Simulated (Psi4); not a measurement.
# SiF4 (silicon tetrafluoride), step by step, part 2 of 3

Psi4 1.11. The steps go on from the part before.

## 4. The doublet cation: a structure relaxation at UMP2/def2-SVPD (density fitting) (run 5)

File f4si.xyz:

```xyz
5
F4Si
F      0.146866    -0.812136     1.372581
Si     0.000000     0.000000     0.000000
F     -1.073792     1.173607     0.186364
F     -0.489415    -0.992492    -1.157819
F      1.416342     0.631021    -0.401126
```

File run.py:

```python
import psi4

psi4.set_memory('1600 MB')
psi4.set_num_threads(1)
psi4.core.set_output_file('output.dat', False)

with open('f4si.xyz') as f:
    atoms = ''.join(f.readlines()[2:])
geom = psi4.geometry('1 2\n' + atoms + 'symmetry c1')

options = {'basis': 'def2-SVPD', 'reference': 'uhf', 'geom_maxiter': 50, 'num_frozen_docc': 9, 'maxiter': 150, 'damping_percentage': 30, 'guess': 'sap', 'd_convergence': 1e-06}
psi4.set_options(options)

e_tot = psi4.optimize("mp2")
print(f'total energy {e_tot:.8f} hartree = {e_tot * 27.211386:.5f} eV')
geom.save_xyz_file('final.xyz', False)
```

The run is started by

```bash
$ python run.py
```

output.dat:

```text
gradient() will perform analytic gradient computation.
    For method 'MP2', SCF Algorithm Type (re)set to DISK_DF.

   => Loading Basis Set <=

    Name: DEF2-SVPD
    Role: ORBITAL
    Keyword: BASIS

         ---------------------------------------------------------
                                   SCF
                              UHF Reference
                        1 Threads,   1525 MiB Core
         ---------------------------------------------------------

  ==> Geometry <==

    Molecular point group: c1
    Full point group: C1

    Geometry (in Angstrom), charge = 1, multiplicity = 2:

       Center              X                  Y                   Z               Mass
    ------------   -----------------  -----------------  -----------------  -----------------
         F            0.146865817271    -0.812136000000     1.372581000000    18.998403162730
         SI          -0.000000182729     0.000000000000     0.000000000000    27.976926534650
         F           -1.073792182729     1.173607000000     0.186364000000    18.998403162730
         F           -0.489415182729    -0.992492000000    -1.157819000000    18.998403162730
         F            1.416341817271     0.631021000000    -0.401126000000    18.998403162730

  Running in c1 symmetry.

  Rotational constants: A =      0.12972  B =      0.12972  C =      0.12972 [cm^-1]
  Rotational constants: A =   3888.88926  B =   3888.87918  C =   3888.87822 [MHz]
  Nuclear repulsion =  264.857696746505894

  Charge       = 1
  Multiplicity = 2
  Electrons    = 49
  Nalpha       = 25
  Nbeta        = 24

  ==> Algorithm <==

  SCF Algorithm Type is DISK_DF.
  DIIS enabled.
  MOM disabled.
  Fractional occupation disabled.
  Guess Type is SAP.
  Energy threshold   = 1.00e-10
  Density threshold  = 1.00e-06
  Integral threshold = 1.00e-12

  ==> Primary Basis <==

  Basis Set: DEF2-SVPD
    Blend: DEF2-SVPD
    Number of shells: 46
    Number of basis functions: 116
    Number of Cartesian functions: 126
    Spherical Harmonics?: true
    Max angular momentum: 2

   => Loading Basis Set <=

    Name: (DEF2-SVPD AUX)
    Role: JKFIT
    Keyword: DF_BASIS_SCF

  ==> Integral Setup <==

  ==> DiskDFJK: Density-Fitted J/K Matrices <==

    J tasked:                  Yes
    K tasked:                  Yes
    wK tasked:                  No
    Integrals threads:           1
    Memory [MiB]:             1144
    Algorithm:                Core
    Integral Cache:           SAVE
    Schwarz Cutoff:          1E-12
    Fitting Condition:       1E-10

   => Auxiliary Basis Set <=

  Basis Set: (DEF2-SVPD AUX)
    Blend: DEF2-UNIVERSAL-JKFIT
    Number of shells: 138
    Number of basis functions: 436
    Number of Cartesian functions: 527
    Spherical Harmonics?: true
    Max angular momentum: 4

  Minimum eigenvalue in the overlap matrix is 4.6826924012E-04.
  Reciprocal condition number of the overlap matrix is 6.4310913450E-05.
    Using symmetric orthogonalization.

  ==> Pre-Iterations <==

  ==> SAP guess <==

   => Molecular Quadrature <=

    Radial Scheme          =       TREUTLER
    Pruning Scheme         =           NONE
    Nuclear Scheme         =       TREUTLER

    Blocking Scheme        =         OCTREE
    BS radius alpha        =              1
    Pruning alpha          =              1
    Radial Points          =             75
    Spherical Points       =            302
    Total Points           =         109575
    Total Blocks           =            884
    Max Points             =            255
    Max Functions          =            114
    Weights Tolerance      =       1.00E-15

   -------------------------------------------------------
    Irrep   Nso     Nmo     Nalpha   Nbeta   Ndocc  Nsocc
   -------------------------------------------------------
     A        116     116      25      24      24       1
   -------------------------------------------------------
    Total     116     116      25      24      24       1
   -------------------------------------------------------

  ==> Iterations <==

                           Total Energy        Delta E     RMS |[F,P]|

   @DF-UHF iter   1:  -685.75522239093061   -6.85755e+02   6.11270e-03 DIIS/ADIIS
   @DF-UHF iter   2:  -685.90952406814586   -1.54302e-01   1.26882e-03 DIIS/ADIIS/DAMP=30%
   @DF-UHF iter   3:  -685.84572469355953    6.37994e-02   8.08141e-04 DIIS/ADIIS/DAMP=30%
   @DF-UHF iter   4:  -685.90694373961151   -6.12190e-02   4.97819e-04 DIIS/ADIIS/DAMP=30%
   @DF-UHF iter   5:  -685.92493942433202   -1.79957e-02   6.59203e-04 DIIS/ADIIS/DAMP=30%
   @DF-UHF iter   6:  -685.93141823231088   -6.47881e-03   5.78067e-04 DIIS/ADIIS/DAMP=30%
   @DF-UHF iter   7:  -685.93229013887515   -8.71907e-04   5.41039e-04 DIIS/ADIIS/DAMP=30%
   @DF-UHF iter   8:  -685.93366305321342   -1.37291e-03   5.27630e-04 DIIS/ADIIS/DAMP=30%
   @DF-UHF iter   9:  -685.93458493863807   -9.21885e-04   5.47700e-04 DIIS/ADIIS/DAMP=30%
   @DF-UHF iter  10:  -685.93512179693175   -5.36858e-04   4.87919e-04 DIIS/ADIIS/DAMP=30%
[... 130 lines of further cycles ...]
   @DF-UHF iter 141:  -685.91918915050974    1.99513e-03   1.65696e-04 DIIS/ADIIS/DAMP=30%
   @DF-UHF iter 142:  -685.91772307722454    1.46607e-03   1.76828e-04 DIIS/ADIIS/DAMP=30%
   @DF-UHF iter 143:  -685.91830635231281   -5.83275e-04   2.11296e-04 DIIS/ADIIS/DAMP=30%
   @DF-UHF iter 144:  -685.91609907122927    2.20728e-03   1.76349e-04 DIIS/ADIIS/DAMP=30%
   @DF-UHF iter 145:  -685.91586077494276    2.38296e-04   2.36290e-04 DIIS/ADIIS/DAMP=30%
   @DF-UHF iter 146:  -685.91551319363862    3.47581e-04   2.27823e-04 DIIS/ADIIS/DAMP=30%
   @DF-UHF iter 147:  -685.91572102631119   -2.07833e-04   2.59236e-04 DIIS/ADIIS/DAMP=30%
   @DF-UHF iter 148:  -685.91735164412057   -1.63062e-03   2.69186e-04 DIIS/ADIIS/DAMP=30%
   @DF-UHF iter 149:  -685.91496371519327    2.38793e-03   2.11819e-04 DIIS/ADIIS/DAMP=30%
   @DF-UHF iter 150:  -685.91589462798174   -9.30913e-04   2.21785e-04 DIIS/ADIIS/DAMP=30%

PsiException: Could not converge SCF iterations in 150 iterations.

  Failed to converge.
```

The script printed:

```text
Some dependencies such as QCElemental have not yet finished migration to pydantic v2. If issues are encountered please downgrade pydantic or upgrade QCElemental as appropriate
psi4.driver.p4util.exceptions.SCFConvergenceError: Could not converge SCF iterations in 150 iterations.
```

Run time: 11 s. Hardware: 1 thread of Intel Xeon 6975P-C (Granite Rapids), shared host; peak memory 0.24 GiB.

The run stopped without converging.

Runs 6 to 7 aren't shown in full; the table further down has their settings and results.

[end of part 2 of 3]
